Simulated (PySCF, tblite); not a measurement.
# C2H8OSi: metal-cation adducts

Wanted: metal-cation adducts for C2H8OSi (`C[SiH](C)O`).

Programs: tblite 0.8.0 and PySCF 2.14.0, with routines of our own; each step states its level. All values are computed. Atoms count from 0.

### Step 1. The starting structure

12 atoms, charge 0, multiplicity 1; geometry from: start built from the parent or by distance geometry.

### Step 2. Geometry optimisation with GFN2-xTB

The job: settings as JSON, then the geometry in Å.

```
{"job": {"kind": "relax", "xc": "GFN2-xTB", "basis": "xTB"}, "charge": 0, "multiplicity": 1}
C     -1.333400     0.739500     0.081000
Si    -0.065700    -0.421800    -0.624800
C      1.568100     0.197000     0.140700
O     -0.425000    -2.005100    -0.107200
H     -1.235500     1.672500    -0.468500
H     -1.036400     0.920800     1.134500
H     -2.342300     0.291200     0.032500
H     -0.007500    -0.391800    -2.061800
H      2.427900    -0.003200    -0.503700
H      1.602600    -0.230100     1.152800
H      1.433900     1.303600     0.272600
H     -0.584200    -2.073900     0.899800
```

Started as:

```bash
OMP_NUM_THREADS=1 python redox_run.py task.json out
```

This one command runs all jobs of the session in turn.

The program printed:

```text
step      E/eV     max force
  0    -385.70239    2.435
  1    -385.90259    0.812
  2    -385.96413    0.542
  3    -385.99429    0.614
  4    -386.02534    0.339
  5    -386.03906    0.384
  6    -386.06195    0.369
  7    -386.07850    0.377
  8    -386.09078    0.288
  9    -386.09904    0.294
 10    -386.10647    0.294
 11    -386.11326    0.260
 12    -386.11791    0.157
 13    -386.12053    0.159
 14    -386.12293    0.155
 15    -386.12604    0.235
 16    -386.12932    0.225
 17    -386.13155    0.120
 18    -386.13260    0.077
 19    -386.13328    0.076
 20    -386.13426    0.121
 21    -386.13574    0.152
 22    -386.13749    0.131
 23    -386.13891    0.081
 24    -386.13987    0.083
 25    -386.14072    0.109
 26    -386.14164    0.111
 27    -386.14232    0.072
 28    -386.14260    0.035
 29    -386.14271    0.032
 30    -386.14282    0.040
 31    -386.14306    0.057
 32    -386.14348    0.071
 33    -386.14412    0.066
 34    -386.14482    0.067
 35    -386.14543    0.064
 36    -386.14598    0.088
 37    -386.14651    0.086
 38    -386.14695    0.053
 39    -386.14722    0.042
 40    -386.14744    0.057
 41    -386.14771    0.080
 42    -386.14802    0.079
 43    -386.14828    0.050
 44    -386.14845    0.029
 45    -386.14860    0.040
 46    -386.14882    0.063
 47    -386.14914    0.071
 48    -386.14953    0.061
 49    -386.14998    0.069
 50    -386.15060    0.080
 51    -386.15153    0.146
 52    -386.15303    0.228
 53    -386.15423    0.178
 54    -386.15571    0.053
 55    -386.15602    0.052
 56    -386.15623    0.050
 57    -386.15686    0.049
 58    -386.15725    0.043
 59    -386.15758    0.055
 60    -386.15787    0.052
 61    -386.15813    0.046
 62    -386.15874    0.047
 63    -386.15904    0.024
 64    -386.15921    0.021
 65    -386.15924    0.021
 66    -386.15927    0.021
 67    -386.15934    0.025
 68    -386.15947    0.025
 69    -386.15963    0.028
 70    -386.15975    0.032
 71    -386.15984    0.028
 72    -386.15992    0.018
 73    -386.16001    0.016
 74    -386.16009    0.016
 75    -386.16015    0.022
 76    -386.16021    0.024
 77    -386.16032    0.028
 78    -386.16049    0.036
 79    -386.16071    0.056
 80    -386.16088    0.030
 81    -386.16098    0.026
 82    -386.16103    0.019
 83    -386.16106    0.017
 84    -386.16109    0.013
 85    -386.16112    0.015
 86    -386.16113    0.016
 87    -386.16115    0.012
 88    -386.16116    0.010
```

Step by step: (not every step is listed)

| step | energy from step 0 (eV) | largest force (eV/Å) |
| --- | --- | --- |
| 0 | 0.0000 | 2.4353 |
| 1 | -0.2002 | 0.8116 |
| 2 | -0.2617 | 0.5418 |
| 3 | -0.2919 | 0.6136 |
| 4 | -0.3230 | 0.3394 |
| 5 | -0.3367 | 0.3845 |
| 6 | -0.3596 | 0.3687 |
| 7 | -0.3761 | 0.3768 |
| 8 | -0.3884 | 0.2884 |
| 15 | -0.4237 | 0.2346 |
| 22 | -0.4351 | 0.1312 |
| 29 | -0.4403 | 0.0316 |
| 36 | -0.4436 | 0.0877 |
| 43 | -0.4459 | 0.0505 |
| 50 | -0.4482 | 0.0804 |
| 57 | -0.4545 | 0.0487 |
| 64 | -0.4568 | 0.0212 |
| 71 | -0.4574 | 0.0281 |
| 78 | -0.4581 | 0.0357 |
| 83 | -0.4587 | 0.0167 |
| 84 | -0.4587 | 0.0134 |
| 85 | -0.4587 | 0.0152 |
| 86 | -0.4587 | 0.0158 |
| 87 | -0.4588 | 0.0122 |
| 88 | -0.4588 | 0.0097 |

Close pairs (by a distance rule), those that changed most:

| bond | before (Å) | after (Å) | change (Å) |
| --- | --- | --- | --- |
| Si1–O3 | 1.704 | 1.634 | -0.070 |
| O3–H11 | 1.022 | 0.953 | -0.068 |
| C0–Si1 | 1.858 | 1.903 | +0.045 |
| C2–H10 | 1.122 | 1.085 | -0.038 |
| C0–H5 | 1.109 | 1.088 | -0.022 |
| Si1–H7 | 1.438 | 1.460 | +0.021 |
| C0–H6 | 1.105 | 1.086 | -0.019 |
| C2–H9 | 1.099 | 1.088 | -0.011 |

The next job starts from the end point, and lists it.

### Step 3. Infrared spectrum with GFN2-xTB

The job: settings as JSON, then the geometry in Å.

```
{"job": {"kind": "ir", "xc": "GFN2-xTB", "basis": "xTB"}, "charge": 0, "multiplicity": 1}
C     -1.432871     0.760128     0.154593
Si    -0.069154    -0.363975    -0.551038
C      1.609530     0.215605     0.132709
O     -0.347345    -1.934400    -0.197461
H     -1.317518     1.783915    -0.185851
H     -1.425545     0.778719     1.242079
H     -2.416268     0.421795    -0.158641
H     -0.089154    -0.418912    -2.009786
H      2.407999    -0.449762    -0.181976
H      1.618881     0.244050     1.220004
H      1.858553     1.211772    -0.217563
H     -0.394711    -2.250306     0.700877
```

The program printed:

```text
mode    cm-1     km/mol
  1     100.9      0.18
  2     115.6      0.01
  3     184.3      1.57
  4     192.0     36.15
  5     248.5     66.73
  6     248.6     54.82
  7     617.9     82.74
  8     647.4     10.41
  9     675.9     13.55
 10     748.7     21.55
 11     788.6    206.00
 12     793.9      0.00
 13     820.7     22.52
 14     835.6    235.96
 15     844.2    226.61
 16     909.4    325.11
 17    1381.7     17.35
 18    1383.9     11.05
 19    1490.9      0.13
 20    1495.3      0.42
 21    1495.9      0.00
 22    1500.6      0.29
 23    2284.0    300.54
 24    3019.6      3.33
 25    3023.5     71.80
 26    3042.0     28.23
 27    3044.5     35.41
 28    3055.4      3.16
 29    3058.3     52.04
 30    3669.3      8.91
ZPE 249.523  H(298)-E 271.348  G(298)-E 170.100 kJ/mol  S 339.59 J/(mol K)
```

Which atoms move in the most intense modes:

| cm⁻¹ | km/mol | atoms |
| --- | --- | --- |
| 248 | 66.7 | O3 32 %, Si1 21 %, H11 21 %, C0 11 % |
| 618 | 82.7 | H7 83 % |
| 789 | 206.0 | H11 57 %, O3 12 % |
| 836 | 236.0 | H8 21 %, Si1 21 %, H6 21 % |
| 844 | 226.6 | H5 19 %, H9 19 %, H11 11 %, Si1 10 % |
| 909 | 325.1 | Si1 42 %, O3 31 % |
| 2284 | 300.5 | H7 97 % |
| 3024 | 71.8 | H5 50 %, H9 43 % |

### Step 4. Optimising the geometry at PBE0-D3(BJ)/def2-SVP

The job, as its differences from that of step 3:

```diff
@@ -1,2 +1,2 @@
-{"job": {"kind": "ir", "xc": "GFN2-xTB", "basis": "xTB"}, "charge": 0, "multiplicity": 1}
+{"job": {"xc": "PBE0", "basis": "def2-SVP", "d3": "d3bj", "grid": 1, "kind": "geom"}, "charge": 0, "multiplicity": 1}
 C     -1.432871     0.760128     0.154593
```

The program printed:

```text
step   0  E = -445.29458348  max force = 0.024789
step   1  E = -445.29792331  max force = 0.003297
step   2  E = -445.29819588  max force = 0.002417
step   3  E = -445.29822851  max force = 0.000683
step   4  E = -445.29823500  max force = 0.000333
optimisation converged
```

It took 15 s on 1 thread of Arm Neoverse V1, shared host.

Relaxation path:

| step | energy from step 0 (eV) | largest force component (eV/Å) |
| --- | --- | --- |
| 0 | 0.0000 | 1.2747 |
| 1 | -0.0909 | 0.1695 |
| 2 | -0.0983 | 0.1243 |
| 3 | -0.0992 | 0.0351 |
| 4 | -0.0994 | 0.0171 |

Distances of close pairs at the start and the end, largest changes first:

| bond | before (Å) | after (Å) | change (Å) |
| --- | --- | --- | --- |
| Si1–O3 | 1.634 | 1.675 | +0.041 |
| Si1–H7 | 1.460 | 1.491 | +0.031 |
| Si1–C2 | 1.903 | 1.876 | -0.027 |
| C0–Si1 | 1.903 | 1.876 | -0.027 |
| C2–H10 | 1.085 | 1.102 | +0.017 |
| C0–H4 | 1.085 | 1.102 | +0.017 |
| C2–H8 | 1.086 | 1.101 | +0.015 |
| C0–H6 | 1.086 | 1.101 | +0.015 |

The final coordinates are the input of the step that follows.

| at the end point | value |
| --- | --- |
| point group (found at 0.08 Å tolerance) | Cs |
| rotational constants (GHz, main isotopes) | 5.843, 5.487, 3.332 |
| dipole moment (D) | 1.98 |

### Step 5. Single point (C2H8OSi): wB97X-D3(BJ)/def2-TZVP

Geometry: PBE0-D3(BJ)/def2-SVP.

The job: settings as JSON, then the geometry in Å.

```
{"job": {"kind": "sp", "xc": "wB97X", "basis": "def2-TZVP", "d3": "d3bj", "grid": 2}, "charge": 0, "multiplicity": 1}
C     -1.436788     0.725946     0.131359
Si    -0.064865    -0.375171    -0.520521
C      1.595914     0.227089     0.109574
O     -0.324060    -1.978292    -0.111894
H     -1.300804     1.763204    -0.214723
H     -1.450447     0.743239     1.233318
H     -2.421895     0.378475    -0.215722
H     -0.074517    -0.370695    -2.011688
H      2.409597    -0.426982    -0.239296
H      1.625012     0.249055     1.211144
H      1.803351     1.248365    -0.248197
H     -0.357640    -2.183982     0.826080
```

The program printed:

```text
coarse grid: 9848 points
cycle   1  E = -445.8949521029  dE =  1.333e-01  |g| = 6.808e-01  |ddm| = 2.293e+00
cycle   2  E = -445.8948228615  dE =  1.292e-04  |g| = 7.329e-01  |ddm| = 7.727e-01
cycle   3  E = -445.9830637687  dE = -8.824e-02  |g| = 5.333e-02  |ddm| = 4.340e-01
cycle   4  E = -445.9836642570  dE = -6.005e-04  |g| = 2.122e-02  |ddm| = 4.646e-02
cycle   5  E = -445.9837761488  dE = -1.119e-04  |g| = 3.778e-03  |ddm| = 1.824e-02
cycle   6  E = -445.9837803782  dE = -4.229e-06  |g| = 6.174e-04  |ddm| = 4.333e-03
final grid: 88528 points
cycle   7  E = -445.9789037451  dE = -3.232e-05  |g| = 3.528e-03  |ddm| = 1.955e-02
cycle   8  E = -445.9789043795  dE = -6.344e-07  |g| = 3.144e-03  |ddm| = 3.595e-03
cycle   9  E = -445.9789061128  dE = -1.733e-06  |g| = 4.384e-04  |ddm| = 1.679e-03
cycle  10  E = -445.9789061446  dE = -3.183e-08  |g| = 1.678e-04  |ddm| = 3.372e-04
cycle  11  E = -445.9789061515  dE = -6.878e-09  |g| = 2.558e-05  |ddm| = 1.656e-04
converged SCF energy = -445.9789061515
```

It took 10 s on 1 thread of Arm Neoverse V1, shared host; peak memory 0.8 GiB.

Orbitals, density, ELF and potential are computed afterwards from the orbital file.

Frontier orbitals at wB97X/def2-TZVP, with the share of their density that lies nearest to each atom:

| orbital | energy (eV) | lies on |
| --- | --- | --- |
| HOMO | -10.67 | O3 28 %; C0, C2 about 19 % each; Si1 12 % |
| LUMO | 2.56 | H11 37 %; H5, H9 about 11 % each; O3 10 % |

ELF in a plane through or near 7 of the atoms.

Ten even steps from ' ' (0.00) to '@' (1.00):
```
                                                        
                                                        
                                                        
                                                        
              ..==**++--        --**##==..              
            ..##@@@@@@%%..    ..%%@@@@@@##..            
            ::%%@@@@@@@@::    --@@@@@@@@%%::            
            ..**%%@@@@%%--    --%%@@@@%%++..            
        ::****##**::==####----####==::**##****::        
      ::##@@@@@@@@::==@@%%----%%@@==::@@@@@@@@##::      
      ::%%@@@@@@@@##%%%%::----::%%%%##@@@@@@@@%%::      
        ++@@@@@@##--==--  ......--==--##@@@@@@++        
          ..::..    ..--##%%%%##--..    ..--..          
                    ==**%%++++%%##==                    
                  ..++##%%####%%##++..                  
                  ..==++########++==..                  
                    ....::----::..                      
                                                        
                                                        
                                                        
```
The map spans 10.1 Å across and 9.6 Å up, centred on the molecule. Atoms in the plane (x, y in Å): C0 (1.5, 0.5), C2 (-1.5, 0.5), O3 (0.0, -2.0), H4 (1.6, 1.5), H6 (2.4, 0.0), H8 (-2.4, 0.0), H10 (-1.6, 1.5).

On the surface of density 0.002 e/bohr³ the electrostatic potential runs from -1.54 V near O3 to 2.23 V near H11.

### Step 6. Relaxing the molecule with GFN2-xTB

This step treats C₂H₈CuOSi+, `C[SiH](C)O.[Cu+]`.

The job: settings as JSON, then the geometry in Å.

```
{"job": {"kind": "relax", "xc": "GFN2-xTB", "basis": "xTB"}, "charge": 1, "multiplicity": 1}
C     -1.420500     0.719800     0.126100
Si    -0.075600    -0.366500    -0.543500
C      1.613400     0.219500     0.112800
O     -0.326600    -1.963700    -0.132500
H     -1.304000     1.759400    -0.203400
H     -1.461400     0.741500     1.224500
H     -2.421500     0.384300    -0.226700
H     -0.063100    -0.361700    -2.006700
H      2.418600    -0.433800    -0.240500
H      1.615700     0.246400     1.216400
H      1.796400     1.244400    -0.255100
H     -0.366100    -2.190700     0.826000
Cu    -0.483600    -3.792300    -1.095800
```

The program printed:

```text
step      E/eV     max force
  0    -480.44015    2.340
  1    -480.57655    1.088
  2    -480.62681    0.562
  3    -480.64793    0.385
  4    -480.66169    0.403
  5    -480.67571    0.565
  6    -480.68904    0.518
  7    -480.69920    0.295
  8    -480.70524    0.358
  9    -480.71191    0.283
 10    -480.71733    0.201
 11    -480.72158    0.156
 12    -480.72595    0.250
 13    -480.73013    0.277
 14    -480.73362    0.211
 15    -480.73628    0.112
 16    -480.73807    0.094
 17    -480.73936    0.122
 18    -480.74052    0.128
 19    -480.74144    0.079
 20    -480.74213    0.068
 21    -480.74270    0.061
 22    -480.74324    0.098
 23    -480.74372    0.093
 24    -480.74410    0.054
 25    -480.74439    0.059
 26    -480.74466    0.062
 27    -480.74490    0.042
 28    -480.74507    0.037
 29    -480.74520    0.029
 30    -480.74535    0.039
 31    -480.74556    0.063
 32    -480.74581    0.062
 33    -480.74600    0.035
 34    -480.74614    0.033
 35    -480.74627    0.033
 36    -480.74647    0.057
 37    -480.74672    0.061
 38    -480.74691    0.037
 39    -480.74702    0.021
 40    -480.74709    0.025
 41    -480.74715    0.033
 42    -480.74720    0.026
 43    -480.74723    0.011
 44    -480.74723    0.005
```

Relaxation path: (not every step is listed)

| step | energy from step 0 (eV) | largest force (eV/Å) |
| --- | --- | --- |
| 0 | 0.0000 | 2.3398 |
| 1 | -0.1364 | 1.0876 |
| 2 | -0.1867 | 0.5625 |
| 3 | -0.2078 | 0.3852 |
| 4 | -0.2215 | 0.4028 |
| 5 | -0.2356 | 0.5648 |
| 6 | -0.2489 | 0.5181 |
| 7 | -0.2591 | 0.2949 |
| 8 | -0.2651 | 0.3583 |
| 11 | -0.2814 | 0.1565 |
| 14 | -0.2935 | 0.2105 |
| 17 | -0.2992 | 0.1217 |
| 20 | -0.3020 | 0.0683 |
| 23 | -0.3036 | 0.0925 |
| 26 | -0.3045 | 0.0617 |
| 29 | -0.3050 | 0.0292 |
| 32 | -0.3057 | 0.0625 |
| 35 | -0.3061 | 0.0331 |
| 38 | -0.3068 | 0.0369 |
| 39 | -0.3069 | 0.0211 |
| 40 | -0.3069 | 0.0249 |
| 41 | -0.3070 | 0.0326 |
| 42 | -0.3071 | 0.0261 |
| 43 | -0.3071 | 0.0114 |
| 44 | -0.3071 | 0.0051 |

Close pairs (by a distance rule), those that changed most:

| bond | before (Å) | after (Å) | change (Å) |
| --- | --- | --- | --- |
| O3–Cu12 | 2.073 | 1.903 | -0.170 |
| Si1–O3 | 1.668 | 1.761 | +0.093 |
| C0–Si1 | 1.854 | 1.889 | +0.035 |
| C0–H6 | 1.113 | 1.088 | -0.026 |
| O3–H11 | 0.986 | 0.961 | -0.025 |
| C2–H10 | 1.104 | 1.086 | -0.019 |
| C2–H9 | 1.104 | 1.089 | -0.015 |
| Si1–C2 | 1.904 | 1.890 | -0.015 |

The next job starts from the end point, and lists it.

### Step 7. Vibrational analysis with GFN2-xTB

The job: settings as JSON, then the geometry in Å.

```
{"job": {"kind": "ir", "xc": "GFN2-xTB", "basis": "xTB"}, "charge": 1, "multiplicity": 1}
C     -1.491450     0.710684     0.122983
Si    -0.041135    -0.276682    -0.578071
C      1.653574     0.203305     0.106022
O     -0.311305    -1.945484    -0.085441
H     -1.438336     1.749544    -0.188050
H     -1.501826     0.707503     1.211880
H     -2.449544     0.323008    -0.215322
H     -0.095473    -0.615485    -2.005737
H      2.434094    -0.477553    -0.225324
H      1.669519     0.215522     1.194566
H      1.936024     1.198412    -0.223461
H     -0.370676    -2.089536     0.863074
Cu    -0.471820    -3.496674    -1.175553
```

The program printed:

```text
mode    cm-1     km/mol
  1      30.7      0.06
  2      73.3      2.72
  3      98.2      0.05
  4     113.4      0.10
  5     149.2      2.38
  6     177.5      0.25
  7     206.4      4.00
  8     353.7    137.15
  9     364.8     22.22
 10     544.0    202.85
 11     585.0    102.75
 12     638.1     41.61
 13     709.8     40.47
 14     771.6      0.02
 15     787.6      0.93
 16     834.9    105.10
 17     842.9    227.68
 18     850.7    212.79
 19    1001.0    248.25
 20    1372.9     60.49
 21    1375.6     26.10
 22    1440.1      0.18
 23    1445.5      9.07
 24    1451.6      1.44
 25    1456.2      8.39
 26    2199.5    257.72
 27    3013.4      8.87
 28    3017.6      6.93
 29    3029.2     13.97
 30    3033.9      1.50
 31    3058.0      3.79
 32    3060.9      2.97
 33    3542.4     24.31
ZPE 249.001  H(298)-E 276.412  G(298)-E 157.813 kJ/mol  S 397.79 J/(mol K)
```

Which atoms move in the most intense modes:

| cm⁻¹ | km/mol | atoms |
| --- | --- | --- |
| 354 | 137.2 | H11 73 %, O3 24 % |
| 544 | 202.8 | O3 66 %, Si1 20 % |
| 585 | 102.8 | H7 86 % |
| 835 | 105.1 | H9 23 %, H5 22 %, H8 12 %, H6 11 % |
| 843 | 227.7 | Si1 32 %, H8 17 %, H6 17 %, C0 13 % |
| 851 | 212.8 | H4 21 %, H10 20 % |
| 1001 | 248.2 | H11 87 %, O3 10 % |
| 2200 | 257.7 | H7 97 % |

[end of part 1 of 3]
